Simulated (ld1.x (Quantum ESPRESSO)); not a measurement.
**Ir: generating and testing an ultrasoft potential**

Aim: build the potential from the settings below, then test how well it stands in for the atom: other configurations, scattering, ghost states and the plane-wave cutoff that it needs.

Method: ld1.x (Quantum ESPRESSO) 7.5, PBEsol, scalar-relativistic.

## (1) The atom and the settings

Typed settings, in words:

| Item | Value |
| --- | --- |
| element | iridium (Ir, Z = 77) |
| type | ultrasoft |
| frozen core | [Kr] 4d10 4f14 |
| valence charge | 17 |
| reference configuration | 5s2 5p6 5d7 6s1.75 6p0.25 |
| partial waves | 5s (bound): rcut 1.50, rcutus 1.85 bohr; 6s (bound): rcut 1.50, rcutus 1.85 bohr; 5p (bound): rcut 1.50, rcutus 1.70 bohr; 6p (bound): rcut 1.50, rcutus 1.70 bohr; 5d (bound): rcut 1.75, rcutus 2.20 bohr; 5d channel at 0.65 Ry: rcut 1.75, rcutus 2.20 bohr |
| local potential | all-electron potential smoothed inside 1.70 bohr (lloc = -1) |
| core correction | Bessel-smoothed model core, default radius (core density twice the valence density) |
| augmentation charge | PSQ, radius 1.65 bohr |

## (2) Generation

Input file Ir.in:

```
 &input
   title='Ir', zed=77., rel=1, dft='PBESOL', iswitch=3,
   config='[Xe] 4f14 5d7 6s1.75 6p0.25',
   nld=3, rlderiv=2.40, eminld=-9.0, emaxld=5.0, deld=0.04
 /
 &inputp
   pseudotype=3, tm=.true., lloc=-1, rcloc=1.70,
   nlcc=.true., new_core_ps=.true.,
   which_augfun='PSQ', rmatch_augfun=1.65,
   file_pseudopw='Ir.UPF', file_wfcaegen='ae.wfc', file_wfcncgen='nc.wfc', file_beta='beta', file_chi='chi', file_wfcusgen='us.wfc'
 /
6
5S  1  0   2.00   0.00  1.50  1.85  0.0
6S  2  0   1.75   0.00  1.50  1.85  0.0
5P  2  1   6.00   0.00  1.50  1.70  0.0
6P  3  1   0.25   0.00  1.50  1.70  0.0
5D  3  2   7.00   0.00  1.75  2.20  0.0
5D  3  2   0.00   0.65  1.75  2.20  0.0
 &test
   configts(1)='5s2 5p6 5d7 6s1.75 6p0.25'
 /
```

Started as:

```console
ld1.x < Ir.in > Ir.out
```

The output, Ir.out (without the banner and most projector matrices):

```text
     Program LD1 v.7.5
     --------------------------- All-electron run ----------------------------

     Ir
     scalar relativistic calculation

     atomic number is 77.00
     dft =PBESOL   lsd =0 sic =0 latt =0  beta=0.20 tr2=1.0E-14
     Exchange-correlation= PBESOL
                           (   1   4  10   8   0   0   0)
     mesh =1277 r(mesh) = 100.10249 a.u. xmin = -7.00 dx = 0.01250
     1 Ry =  13.60569312 eV, c = 137.03599908

     n l     nl                  e(Ry)          e(Ha)          e(eV)
     1 0     1S 1( 2.00)     -5594.1225     -2797.0613    -76111.9145
     2 0     2S 1( 2.00)      -978.6478      -489.3239    -13315.1818
     2 1     2P 1( 6.00)      -850.2081      -425.1041    -11567.6708
     3 0     3S 1( 2.00)      -228.9123      -114.4561     -3114.5103
     3 1     3P 1( 6.00)      -191.3648       -95.6824     -2603.6508
     4 0     4S 1( 2.00)       -48.8389       -24.4195      -664.4873
     4 1     4P 1( 6.00)       -36.5254       -18.2627      -496.9530
     3 2     3D 1(10.00)      -150.0462       -75.0231     -2041.4827
     5 0     5S 1( 2.00)        -7.2431        -3.6216       -98.5479
     5 1     5P 1( 6.00)        -4.0596        -2.0298       -55.2337
     4 2     4D 1(10.00)       -21.4127       -10.7063      -291.3340
     4 3     4F 1(14.00)        -4.6119        -2.3060       -62.7482
     5 2     5D 1( 7.00)        -0.5628        -0.2814        -7.6570
     6 0     6S 1( 1.75)        -0.4950        -0.2475        -6.7351
     6 1     6P 1( 0.25)        -0.1061        -0.0531        -1.4442

     final scf error:  5.5E-15 reached in  27 iterations

     Etot =  -35644.913815 Ry,  -17822.456907 Ha, -484973.758761 eV

     Ekin =   39636.182602 Ry,   19818.091301 Ha,  539277.737054 eV
     Encl =  -88467.925938 Ry,  -44233.962969 Ha,-1203667.451543 eV
     Eh   =   13868.781981 Ry,    6934.390991 Ha,  188694.391625 eV
     Exc  =    -681.952460 Ry,    -340.976230 Ha,   -9278.435898 eV

     normalization and overlap integrals

     s(1S/1S) =  1.000000  <r> =   0.0174  <r2> =    0.0004  r(max) =   0.0108
     s(2S/2S) =  1.000000  <r> =   0.0736  <r2> =    0.0064  r(max) =   0.0620
     s(2P/2P) =  1.000000  <r> =   0.0662  <r2> =    0.0054  r(max) =   0.0514
     s(3S/3S) =  1.000000  <r> =   0.1905  <r2> =    0.0415  r(max) =   0.1749
     s(3P/3P) =  1.000000  <r> =   0.1914  <r2> =    0.0425  r(max) =   0.1749
     s(4S/4S) =  1.000000  <r> =   0.4234  <r2> =    0.2023  r(max) =   0.3990
     s(4P/4P) =  1.000000  <r> =   0.4507  <r2> =    0.2309  r(max) =   0.4195
     s(3D/3D) =  1.000000  <r> =   0.1733  <r2> =    0.0352  r(max) =   0.1414
     s(5S/5S) =  1.000000  <r> =   0.9774  <r2> =    1.0724  r(max) =   0.8880
     s(5P/5P) =  1.000000  <r> =   1.1335  <r2> =    1.4551  r(max) =   1.0062
     s(4D/4D) =  1.000000  <r> =   0.4785  <r2> =    0.2649  r(max) =   0.4247
     s(4F/4F) =  1.000000  <r> =   0.5353  <r2> =    0.3511  r(max) =   0.3940
     s(5D/5D) =  1.000000  <r> =   1.7129  <r2> =    3.5301  r(max) =   1.3083
     s(6S/6S) =  1.000000  <r> =   2.8659  <r2> =    9.4052  r(max) =   2.3838
     s(6P/6P) =  1.000000  <r> =   4.5581  <r2> =   24.8990  r(max) =   3.4253

     ------------------------ End of All-electron run ------------------------

     --------------------- Generating US pseudopotential ---------------------

      Generating local potential from pseudized AE potential:
      Matching radius rcloc =   1.7000

      Local pseudo, rcloc= 1.701 Estimated cut-off energy=     8.75 Ry

      Computing core charge for nlcc:

       r > 0.77 : true rho core
      Core charge pseudized with two Bessel functions
      Integrated core pseudo-charge :  31.10
      Wfc-us  5S rcutus= 1.833  Estimated cut-off energy=    17.20 Ry
      Wfc-us  6S rcutus= 1.833  Estimated cut-off energy=    34.97 Ry
      Wfc-us  5P rcutus= 1.701  Estimated cut-off energy=    29.41 Ry
      Wfc-us  6P rcutus= 1.701  Estimated cut-off energy=    53.38 Ry
      Wfc-us  5D rcutus= 2.184  Estimated cut-off energy=    24.55 Ry
      Wfc-us  5D rcutus= 2.184  Estimated cut-off energy=    38.13 Ry

     Q pseudized with Bessel functions
     Expected ecutrho=     162.0764 due to l1=  2   l2=  2

     ------------------- End of pseudopotential generation -------------------

     [... the all-electron block is printed once more ...]


     Computing logarithmic derivative in   2.39879
     Computing logarithmic derivative in   2.39879
     Computing the partial wave expansion
     R is outside the sphere for l=    0 j= 0.00
     R is outside the sphere for l=    0 j= 0.00
     R is outside the sphere for l=    1 j= 0.00
     R is outside the sphere for l=    1 j= 0.00
     R is outside the sphere for l=    2 j= 0.00
     R is outside the sphere for l=    2 j= 0.00

     ---------------------- Testing the pseudopotential ----------------------

     Ir
     scalar relativistic calculation

     atomic number is 77.00   valence charge is 17.00
     dft =PBESOL   lsd =0 sic =0 latt =0  beta=0.20 tr2=1.0E-14
     mesh =1277 r(mesh) = 100.10249 xmin = -7.00 dx = 0.01250

     n l     nl             e AE (Ry)        e PS (Ry)    De AE-PS (Ry)
     1 0     5S   1( 2.00)       -7.24314       -7.24304       -0.00010
     2 1     5P   1( 6.00)       -4.05961       -4.05953       -0.00008
     3 2     5D   1( 7.00)       -0.56278       -0.56274       -0.00004
     2 0     6S   1( 1.75)       -0.49502       -0.49500       -0.00002
     3 1     6P   1( 0.25)       -0.10615       -0.10614       -0.00000

     eps = 1.0E-15  iter =  8

     Etot =  -35644.913815 Ry,  -17822.456907 Ha, -484973.758761 eV
     Etotps =  -344.097577 Ry,    -172.048788 Ha,   -4681.686032 eV

     Ekin =      61.430409 Ry,      30.715204 Ha,     835.803288 eV
     Encl =    -424.668023 Ry,    -212.334012 Ha,   -5777.902801 eV
     Ehrt =     173.413932 Ry,      86.706966 Ha,    2359.416737 eV
     Ecxc =    -159.563913 Ry,     -79.781956 Ha,   -2170.977627 eV
     (Ecc =    -131.516538 Ry,     -65.758269 Ha,   -1789.373660 eV)
     Epseu=       5.290019 Ry,       2.645009 Ha,      71.974372 eV

     ---------------------- End of pseudopotential test ----------------------
```

It took 1.2 s on 1 thread of Neoverse-V1, shared host. This counts the later configuration tests of the new file too.

Partial waves on a coarse radial grid (AE all-electron, PS pseudo):

```
r (bohr)    5s AE   5s PS
   0.110   0.3224  0.2600
   0.220  -0.0555  0.5054
   0.330  -0.6661  0.7227
   0.440  -0.3430  0.9008
   0.550   0.3025  1.0318
   0.660   0.8286  1.1115
   0.770   1.1208  1.1396
   0.880   1.2112  1.1199
   0.990   1.1676  1.0591
   1.100   1.0507  0.9666
   1.210   0.9036  0.8530
   1.320   0.7531  0.7293
   1.430   0.6137  0.6056
   1.540   0.4917  0.4903
   1.650   0.3891  0.3892
   1.760   0.3048  0.3049
   1.870   0.2370  0.2370
   1.980   0.1831  0.1831
   2.090   0.1408  0.1408
   2.200   0.1079  0.1079
   2.310   0.0823  0.0823
   2.420   0.0626  0.0626
   2.530   0.0476  0.0476
   2.640   0.0360  0.0360
   2.750   0.0273  0.0273
   2.860   0.0206  0.0206
```

## (3) Transferability test

Input file Ir.test.in:

```
 &input
   title='Ir', zed=77., rel=1, dft='PBESOL', iswitch=2,
   config='[Xe] 4f14 5d7 6s1.75 6p0.25'
 /
 &test
   file_pseudo='Ir.UPF', nconf=8,
   configts(1)='5s2 5p6 5d7 6s1.75 6p0.25',
   configts(2)='5s2 5p6 5d7 6s2 6p0',
   configts(3)='5s2 5p6 5d7 6s1 6p0',
   configts(4)='5s2 5p6 5d7 6s0 6p0',
   configts(5)='5s2 5p6 5d5 6s0 6p0',
   configts(6)='5s2 5p6 5d7 6s0 6p1',
   configts(7)='5s2 5p6 5d7 6s1 6p1',
   configts(8)='5s2 5p6 5d6 6s0 6p0'
 /
```

Started as:

```console
ld1.x < Ir.test.in > Ir.test.out
```

Ir.test.out, the pseudopotential blocks:

```text
     ---------------------- Testing the pseudopotential ----------------------

     Ir
     scalar relativistic calculation

     atomic number is 77.00   valence charge is 17.00
     dft =PBESOL   lsd =0 sic =0 latt =0  beta=0.20 tr2=1.0E-14
     mesh =1277 r(mesh) = 100.10249 xmin = -7.00 dx = 0.01250

     n l     nl             e AE (Ry)        e PS (Ry)    De AE-PS (Ry)
     1 0     5S   1( 2.00)       -7.24314       -7.24304       -0.00010
     2 1     5P   1( 6.00)       -4.05961       -4.05953       -0.00008
     3 2     5D   1( 7.00)       -0.56278       -0.56274       -0.00004
     2 0     6S   1( 1.75)       -0.49502       -0.49500       -0.00002
     3 1     6P   1( 0.25)       -0.10615       -0.10614       -0.00000

     eps = 7.0E-16  iter =  8

     Etot =  -35644.913815 Ry,  -17822.456907 Ha, -484973.758761 eV
     Etotps =  -344.097577 Ry,    -172.048788 Ha,   -4681.686031 eV

     Ekin =      61.430409 Ry,      30.715204 Ha,     835.803291 eV
     Encl =    -424.668023 Ry,    -212.334012 Ha,   -5777.902803 eV
     Ehrt =     173.413932 Ry,      86.706966 Ha,    2359.416737 eV
     Ecxc =    -159.563913 Ry,     -79.781956 Ha,   -2170.977627 eV
     (Ecc =    -131.516538 Ry,     -65.758269 Ha,   -1789.373660 eV)
     Epseu=       5.290019 Ry,       2.645009 Ha,      71.974371 eV

     ---------------------- End of pseudopotential test ----------------------
```

7 tests gave no usable energy difference (5s2 5p6 5d7 6s2 6p0; 5s2 5p6 5d7 6s1 6p0; 5s2 5p6 5d7 6s0 6p0; 5s2 5p6 5d5 6s0 6p0; others); the test run stopped with "negative rho".

## (4) Logarithmic derivatives

Taken from the files of the generation run. The phase is arctan(r·u′/u) with u = r·R, unwrapped, with energies in Ry. A pole is an energy at which the radial function vanishes at the test radius. The pseudo phase is shifted by a multiple of π to meet the all-electron one at the reference energy. Levels narrower than the energy grid can be missing from the poles. Left out: p, where the overlap operator is not positive , so their phases aren't trusted. The last column is the largest difference on the grid between −1 and +1 Ry.

```tsv
channel	radius (bohr)	reference (Ry)	poles AE	poles PS	window around the reference with phases within 0.05 rad (Ry)	largest difference near zero (rad)
s	2.40	-0.50	-7.21, 2.64	-7.21, 2.66	the whole range	0.000
d	2.40	-0.56	0.07	0.05, 0.35	below 0.3	3.141
```

Phases (rad) along the scan:

```
E (Ry)    d AE    d PS    s AE    s PS
 -9.00   1.430   1.428   1.417   1.417
 -8.52   1.426   1.423   1.410   1.410
 -8.04   1.421   1.419   1.401   1.401
 -7.56   1.417   1.414   1.379   1.379
 -7.08   1.411   1.408  -1.701  -1.701
 -6.60   1.405   1.401  -1.739  -1.739
 -6.12   1.398   1.394  -1.753  -1.753
 -5.64   1.390   1.386  -1.765  -1.765
 -5.16   1.381   1.377  -1.778  -1.778
 -4.68   1.371   1.365  -1.793  -1.793
 -4.20   1.358   1.352  -1.811  -1.811
 -3.72   1.342   1.335  -1.834  -1.833
 -3.24   1.321   1.314  -1.863  -1.863
 -2.76   1.292   1.285  -1.902  -1.902
 -2.28   1.249   1.240  -1.960  -1.960
 -1.80   1.173   1.162  -2.052  -2.051
 -1.32   0.985   0.972  -2.221  -2.220
 -0.84   0.017   0.005  -2.596  -2.596
 -0.36  -1.333  -1.334  -3.395  -3.395
  0.12  -1.587  -1.592  -4.081  -4.081
  0.60  -1.693  -4.835  -4.379  -4.379
  1.08  -1.770  -4.908  -4.522  -4.521
  1.56  -1.847  -4.976  -4.605  -4.605
  2.04  -1.946  -5.051  -4.661  -4.660
  2.52  -2.108  -5.151  -4.703  -4.702
  3.00  -2.434  -5.301  -4.738  -4.736
  3.48  -3.144  -5.551  -4.768  -4.766
  3.96  -3.898  -5.988  -4.798  -4.795
  4.44  -4.254  -6.575  -4.828  -4.824
  4.92  -4.421  -7.030  -4.862  -4.856
```

## (5) Plane-wave convergence, by spherical Bessel functions

A separate test, outside the generator: the pseudo-atom's Hamiltonian at the reference potential is diagonalised in spherical Bessel functions j_l(qr) that vanish at 20 bohr, with q² up to the cutoff.

No cutoffs are read. The overlap operator is not positive in p (lowest eigenvalue -0.212), so the test is not defined there. The ghost test is not conclusive.

## (6) Results

| quantity | value |
| --- | --- |
| cutoffs | not determined |
| bound ghosts | not determined |
| configuration tests | no usable energy difference |
| largest phase difference near zero energy, channels read | 3.141 rad |
| lowest eigenvalue of the overlap (Bessel basis) | -0.212 (p) |
| density cutoff estimated by the generator | 162 Ry |

The overlap operator is not positive definite in p, so a plane-wave run would break down once the basis is large enough. The test run broke off, so later configurations gave nothing; no test gave an energy difference. No cutoffs are read. Ghosts could not be judged. Near zero energy the largest phase difference among the channels read is 3.14 rad, in the d channel. A step near π is an extra or missing state, not a misfit of shape. 
